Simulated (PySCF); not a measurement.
# CH7BGaN: NMR shifts at several levels of theory, part 2 of 2

PySCF 2.14.0. Atoms count from 0. Earlier steps stand in the parts before.

## 9. Shielding tensors: KT2/pcSseg-2

Job settings and geometry (Å):

```
{"job": {"kind": "nmr", "xc": "KT2", "basis": "pcSseg-2", "pop": false}, "charge": 0, "multiplicity": 1}
B     -0.431316     0.661490     1.325096
N     -0.040504     0.062304     0.116387
C     -1.029093    -0.278086    -0.899182
Ga     1.767801    -0.302269    -0.156350
H     -1.602517     0.907406     1.532486
H      0.411939     0.929179     2.153739
H     -0.550972    -0.674738    -1.808161
H     -1.733192    -1.043515    -0.534605
H     -1.621192     0.603545    -1.191848
H      2.766596     0.104951     0.967228
H      2.098242    -0.995094    -1.523942
```

With the program's defaults for keys left out, this is: GIAO KT2/pcSseg-2 NMR shielding, non-relativistic, gas phase.

Standard output:

```text
coarse grid: 40200 points
cycle   1  E = -2057.0372195127  dE = -4.801e-01  |g| = 8.218e-01  |ddm| = 2.200e+00
cycle   2  E = -2056.5818891450  dE =  4.553e-01  |g| = 1.677e+00  |ddm| = 1.242e+00
cycle   3  E = -2057.0963974942  dE = -5.145e-01  |g| = 3.446e-01  |ddm| = 1.066e+00
cycle   4  E = -2057.1212310314  dE = -2.483e-02  |g| = 1.631e-01  |ddm| = 2.586e-01
cycle   5  E = -2057.1254219216  dE = -4.191e-03  |g| = 3.270e-02  |ddm| = 9.803e-02
cycle   6  E = -2057.1256425199  dE = -2.206e-04  |g| = 8.966e-03  |ddm| = 2.944e-02
cycle   7  E = -2057.1256618085  dE = -1.929e-05  |g| = 2.336e-03  |ddm| = 7.418e-03
cycle   8  E = -2057.1256631746  dE = -1.366e-06  |g| = 4.599e-04  |ddm| = 2.153e-03
final grid: 84304 points
cycle   9  E = -2057.1256770581  dE = -1.615e-09  |g| = 6.570e-04  |ddm| = 1.943e-03
cycle  10  E = -2057.1256767476  dE =  3.105e-07  |g| = 1.316e-03  |ddm| = 1.235e-03
cycle  11  E = -2057.1256771463  dE = -3.987e-07  |g| = 2.628e-04  |ddm| = 8.276e-04
cycle  12  E = -2057.1256771618  dE = -1.556e-08  |g| = 3.288e-05  |ddm| = 1.706e-04
cycle  13  E = -2057.1256771621  dE = -2.451e-10  |g| = 4.206e-06  |ddm| = 2.530e-05
converged SCF energy = -2057.1256771621

GIAO shielding tensors (ppm)
atom      isotropic    diamagn.    paramagn.     s11        s22        s33       span
  0 B       53.611     194.613    -141.002     26.135     31.819    102.881     76.746
  1 N       52.000     314.545    -262.545   -129.010     42.574    242.436    371.446
  2 C      137.510     238.803    -101.293    110.673    119.857    182.002     71.329
  3 Ga    1248.052    2644.537   -1396.485   1130.245   1253.507   1360.404    230.159
  4 H       25.582      29.159      -3.577     23.748     25.739     27.259      3.511
  5 H       25.903      29.768      -3.865     23.757     24.925     29.027      5.270
  6 H       27.701      29.367      -1.666     23.424     27.759     31.920      8.496
  7 H       27.755      28.679      -0.925     24.325     25.822     33.117      8.792
  8 H       27.757      28.735      -0.978     24.390     25.997     32.882      8.492
  9 H       25.347      28.377      -3.031     20.258     20.415     35.368     15.111
 10 H       25.107      28.323      -3.216     20.349     20.403     34.569     14.220
```

It took 41 s on 1 thread of Arm Neoverse V2, shared host; peak memory 1.1 GiB.

This run: δ C2 44.8, B0 44.7, N1 208.1, Ga3 472, H9 5.95, H4 5.43 ppm (means over like atoms).

## 10. Nuclear shieldings: KT3/pcSseg-2

The job, as its differences from that of step 9:

```diff
@@ -1,2 +1,2 @@
-{"job": {"kind": "nmr", "xc": "KT2", "basis": "pcSseg-2", "pop": false}, "charge": 0, "multiplicity": 1}
+{"job": {"kind": "nmr", "xc": "KT3", "basis": "pcSseg-2", "pop": false}, "charge": 0, "multiplicity": 1}
 B     -0.431316     0.661490     1.325096
```

Level: GIAO KT3/pcSseg-2 NMR shielding, non-relativistic, gas phase.

Standard output:

```text
coarse grid: 40200 points
cycle   1  E = -2056.3661469284  dE = -5.041e-01  |g| = 7.782e-01  |ddm| = 2.169e+00
cycle   2  E = -2055.9341376695  dE =  4.320e-01  |g| = 1.581e+00  |ddm| = 1.270e+00
cycle   3  E = -2056.4290662654  dE = -4.949e-01  |g| = 3.168e-01  |ddm| = 1.061e+00
cycle   4  E = -2056.4496153687  dE = -2.055e-02  |g| = 1.623e-01  |ddm| = 2.439e-01
cycle   5  E = -2056.4537090014  dE = -4.094e-03  |g| = 3.018e-02  |ddm| = 9.168e-02
cycle   6  E = -2056.4538650672  dE = -1.561e-04  |g| = 8.505e-03  |ddm| = 2.358e-02
cycle   7  E = -2056.4538822790  dE = -1.721e-05  |g| = 2.355e-03  |ddm| = 6.682e-03
cycle   8  E = -2056.4538835793  dE = -1.300e-06  |g| = 4.561e-04  |ddm| = 2.037e-03
final grid: 84304 points
cycle   9  E = -2056.4539230960  dE = -1.720e-08  |g| = 6.459e-04  |ddm| = 2.163e-03
cycle  10  E = -2056.4539228215  dE =  2.745e-07  |g| = 1.276e-03  |ddm| = 1.173e-03
cycle  11  E = -2056.4539231817  dE = -3.602e-07  |g| = 2.262e-04  |ddm| = 7.722e-04
cycle  12  E = -2056.4539231937  dE = -1.194e-08  |g| = 3.671e-05  |ddm| = 1.552e-04
cycle  13  E = -2056.4539231939  dE = -2.433e-10  |g| = 6.344e-06  |ddm| = 2.532e-05
converged SCF energy = -2056.4539231939

GIAO shielding tensors (ppm)
atom      isotropic    diamagn.    paramagn.     s11        s22        s33       span
  0 B       55.496     194.778    -139.283     26.561     35.769    104.157     77.595
  1 N       65.495     314.167    -248.672   -102.532     56.905    242.113    344.645
  2 C      137.665     239.803    -102.138    112.365    120.307    180.324     67.959
  3 Ga    1298.622    2644.711   -1346.089   1201.578   1280.031   1414.256    212.678
  4 H       25.930      29.629      -3.698     24.070     26.054     27.667      3.597
  5 H       26.221      30.175      -3.954     24.051     25.260     29.351      5.300
  6 H       28.012      29.613      -1.601     23.726     28.029     32.282      8.556
  7 H       28.020      28.892      -0.872     24.561     26.071     33.430      8.869
  8 H       28.017      28.912      -0.895     24.619     26.236     33.196      8.577
  9 H       25.890      28.981      -3.091     20.817     20.883     35.970     15.152
 10 H       25.681      28.891      -3.210     20.897     20.954     35.191     14.294
```

Run time: 41 s. Hardware: 1 thread of Arm Neoverse V2, shared host; peak memory 1.1 GiB.

Key values: δ C2 43.6, B0 43.1, N1 193.2, Ga3 420, H9 5.57, H4 5.28 ppm (means over like atoms).

## 11. NMR shieldings: B97-D/pcSseg-2

The job, as its differences from that of step 10:

```diff
@@ -1,2 +1,2 @@
-{"job": {"kind": "nmr", "xc": "KT3", "basis": "pcSseg-2", "pop": false}, "charge": 0, "multiplicity": 1}
+{"job": {"kind": "nmr", "xc": "B97-D", "basis": "pcSseg-2", "pop": false}, "charge": 0, "multiplicity": 1}
 B     -0.431316     0.661490     1.325096
```

Method: GIAO B97-D/pcSseg-2 NMR shielding, non-relativistic, gas phase.

Standard output:

```text
coarse grid: 40200 points
cycle   1  E = -2047.6408199633  dE = -5.038e-01  |g| = 1.058e+00  |ddm| = 2.176e+00
cycle   2  E = -2047.1149965445  dE =  5.258e-01  |g| = 2.011e+00  |ddm| = 1.310e+00
cycle   3  E = -2047.7056973112  dE = -5.907e-01  |g| = 4.347e-01  |ddm| = 1.156e+00
cycle   4  E = -2047.7454476139  dE = -3.975e-02  |g| = 1.866e-01  |ddm| = 3.042e-01
cycle   5  E = -2047.7508484361  dE = -5.401e-03  |g| = 3.904e-02  |ddm| = 1.109e-01
cycle   6  E = -2047.7511910911  dE = -3.427e-04  |g| = 1.055e-02  |ddm| = 3.652e-02
cycle   7  E = -2047.7512171470  dE = -2.606e-05  |g| = 2.771e-03  |ddm| = 9.307e-03
cycle   8  E = -2047.7512190689  dE = -1.922e-06  |g| = 7.437e-04  |ddm| = 2.440e-03
final grid: 84304 points
cycle   9  E = -2047.7512443485  dE = -2.798e-08  |g| = 1.043e-03  |ddm| = 2.855e-03
cycle  10  E = -2047.7512435773  dE =  7.712e-07  |g| = 2.078e-03  |ddm| = 1.889e-03
cycle  11  E = -2047.7512445647  dE = -9.874e-07  |g| = 4.281e-04  |ddm| = 1.287e-03
cycle  12  E = -2047.7512446023  dE = -3.764e-08  |g| = 3.780e-05  |ddm| = 2.232e-04
cycle  13  E = -2047.7512446027  dE = -3.220e-10  |g| = 9.110e-06  |ddm| = 3.473e-05
converged SCF energy = -2047.7512446027

GIAO shielding tensors (ppm)
atom      isotropic    diamagn.    paramagn.     s11        s22        s33       span
  0 B       51.555     195.045    -143.490     22.198     30.670    101.797     79.599
  1 N       56.785     318.594    -261.809   -118.341     48.287    240.408    358.748
  2 C      134.644     240.347    -105.703    108.870    117.546    177.516     68.645
  3 Ga    1216.284    2642.509   -1426.225   1106.939   1222.326   1319.587    212.648
  4 H       25.884      29.963      -4.079     23.862     26.104     27.687      3.825
  5 H       26.164      30.516      -4.352     23.866     25.323     29.304      5.438
  6 H       28.002      29.621      -1.619     23.767     28.048     32.190      8.424
  7 H       28.010      28.902      -0.891     24.620     26.097     33.314      8.694
  8 H       28.009      28.930      -0.921     24.663     26.274     33.090      8.426
  9 H       25.593      28.657      -3.064     20.489     20.653     35.636     15.147
 10 H       25.383      28.622      -3.238     20.617     20.662     34.871     14.254
```

Wall time 41 s (1 thread of Arm Neoverse V2, shared host); peak memory 1.1 GiB.

Key values: δ C2 44.4, B0 44.8, N1 201.1, Ga3 464, H9 5.91, H4 5.37 ppm (means over like atoms).

## 12. Nuclear shieldings: B3LYP/pcSseg-2

The job, as its differences from that of step 11:

```diff
@@ -1,2 +1,2 @@
-{"job": {"kind": "nmr", "xc": "B97-D", "basis": "pcSseg-2", "pop": false}, "charge": 0, "multiplicity": 1}
+{"job": {"kind": "nmr", "xc": "B3LYP", "basis": "pcSseg-2", "pop": false}, "charge": 0, "multiplicity": 1}
 B     -0.431316     0.661490     1.325096
```

Method: GIAO B3LYP/pcSseg-2 NMR shielding, non-relativistic, gas phase.

Standard output:

```text
coarse grid: 40200 points
cycle   1  E = -2046.8347968968  dE = -4.651e-01  |g| = 1.234e+00  |ddm| = 2.144e+00
cycle   2  E = -2046.6097663388  dE =  2.250e-01  |g| = 1.857e+00  |ddm| = 1.015e+00
cycle   3  E = -2046.9363338273  dE = -3.266e-01  |g| = 2.392e-01  |ddm| = 7.362e-01
cycle   4  E = -2046.9454702126  dE = -9.136e-03  |g| = 1.335e-01  |ddm| = 1.704e-01
cycle   5  E = -2046.9486079743  dE = -3.138e-03  |g| = 1.083e-02  |ddm| = 6.170e-02
cycle   6  E = -2046.9486283223  dE = -2.035e-05  |g| = 2.408e-03  |ddm| = 8.384e-03
cycle   7  E = -2046.9486295616  dE = -1.239e-06  |g| = 8.645e-04  |ddm| = 1.986e-03
final grid: 84304 points
cycle   8  E = -2046.9486464304  dE =  6.354e-08  |g| = 1.081e-03  |ddm| = 2.039e-03
cycle   9  E = -2046.9486461989  dE =  2.315e-07  |g| = 1.449e-03  |ddm| = 1.523e-03
cycle  10  E = -2046.9486467045  dE = -5.056e-07  |g| = 2.242e-04  |ddm| = 9.032e-04
cycle  11  E = -2046.9486467148  dE = -1.028e-08  |g| = 1.464e-05  |ddm| = 1.055e-04
cycle  12  E = -2046.9486467149  dE = -4.729e-11  |g| = 3.596e-06  |ddm| = 1.270e-05
converged SCF energy = -2046.9486467149

GIAO shielding tensors (ppm)
atom      isotropic    diamagn.    paramagn.     s11        s22        s33       span
  0 B       47.579     192.851    -145.272     14.988     25.946    101.802     86.814
  1 N       54.582     318.646    -264.065   -129.949     46.037    247.657    377.606
  2 C      135.406     236.783    -101.377    109.282    118.725    178.210     68.928
  3 Ga    1232.095    2639.191   -1407.096   1121.716   1237.989   1336.582    214.865
  4 H       25.863      29.838      -3.974     23.778     26.007     27.806      4.028
  5 H       26.155      30.425      -4.270     23.768     25.253     29.443      5.675
  6 H       28.069      29.501      -1.432     23.752     28.173     32.282      8.530
  7 H       28.034      28.854      -0.820     24.555     26.115     33.431      8.876
  8 H       28.026      28.886      -0.860     24.588     26.284     33.206      8.618
  9 H       25.718      28.482      -2.764     20.617     20.656     35.883     15.266
 10 H       25.541      28.441      -2.899     20.723     20.797     35.103     14.380
```

It took 36 s on 1 thread of Arm Neoverse V2, shared host; peak memory 1.1 GiB.

This run: δ C2 43.8, B0 48.8, N1 203.9, Ga3 462, H9 5.76, H4 5.38 ppm (means over like atoms).

## 13. Side by side: NMR shifts

Shifts (ppm), means over like atoms, with basis size and wall time:

| run | C2 | H4 | H9 | H6 | B0 | N1 | Ga3 | functions | time |
| --- | --- | --- | --- | --- | --- | --- | --- | --- | --- |
| HF/pcSseg-2 | 38.6 | 5.08 | 4.95 | 3.04 | 48.5 | 148.7 | 340 | 269 | 20 s |
| LDA/pcSseg-2 | 45.6 | 5.82 | 6.45 | 3.51 | 52.4 | 232.7 | 575 | 269 | 35 s |
| PBE/pcSseg-2 | 44.9 | 5.61 | 6.03 | 3.42 | 47.8 | 214.1 | 493 | 269 | 41 s |
| BLYP/pcSseg-2 | 45.1 | 5.45 | 6.01 | 3.44 | 47.4 | 219.3 | 491 | 269 | 41 s |
| BP86/pcSseg-2 | 45.1 | 5.57 | 6.09 | 3.42 | 47.4 | 212.7 | 494 | 269 | 41 s |
| OPBE/pcSseg-2 | 43.3 | 5.57 | 5.68 | 3.29 | 45.0 | 187.9 | 427 | 269 | 42 s |
| KT2/pcSseg-2 | 44.8 | 5.43 | 5.95 | 3.44 | 44.7 | 208.1 | 472 | 269 | 41 s |
| KT3/pcSseg-2 | 43.6 | 5.28 | 5.57 | 3.34 | 43.1 | 193.2 | 420 | 269 | 41 s |
| B97-D/pcSseg-2 | 44.4 | 5.37 | 5.91 | 3.39 | 44.8 | 201.1 | 464 | 269 | 41 s |
| B3LYP/pcSseg-2 | 43.8 | 5.38 | 5.76 | 3.35 | 48.8 | 203.9 | 462 | 269 | 36 s |

## 14. Summary of results

What follows sums up all 2 parts.

| quantity | value |
| --- | --- |
| rotational constants (main isotopes) | 9.09, 3.12, 2.36 GHz |
| 13C shifts against TMS (HF/pcSseg-2) | 38.6 ppm |
| 1H shifts against TMS (HF/pcSseg-2, means over atoms taken as alike) | 5.08, 4.95, 3.04 ppm |
| 11B shifts against BF3·OEt2 (HF/pcSseg-2) | 48.5 ppm |
| 15N shifts against NH3 (HF/pcSseg-2) | 148.7 ppm |
| 71Ga shifts against GaH4- (HF/pcSseg-2) | 340 ppm |
| range of the shift of Ga3 | 340 to 575 ppm |

Single values in the summary come from the first run of each kind that ended normally (HF/pcSseg-2), which need not be the best level. Over 6 steps the energy fell by 0.146 eV; of the close pairs, N1–Ga3 changed most, 1.921 to 1.865 Å. At HF/pcSseg-2: The largest span, 337 ppm, is at N1, where the paramagnetic term is -213 ppm. In ppm, Ga3 moves most: its shift spreads over 234 ppm, from 340 (HF/pcSseg-2) to 575 (LDA/pcSseg-2). Spin-orbit coupling is left out, which matters for shieldings and couplings at and beside the heavy atoms.
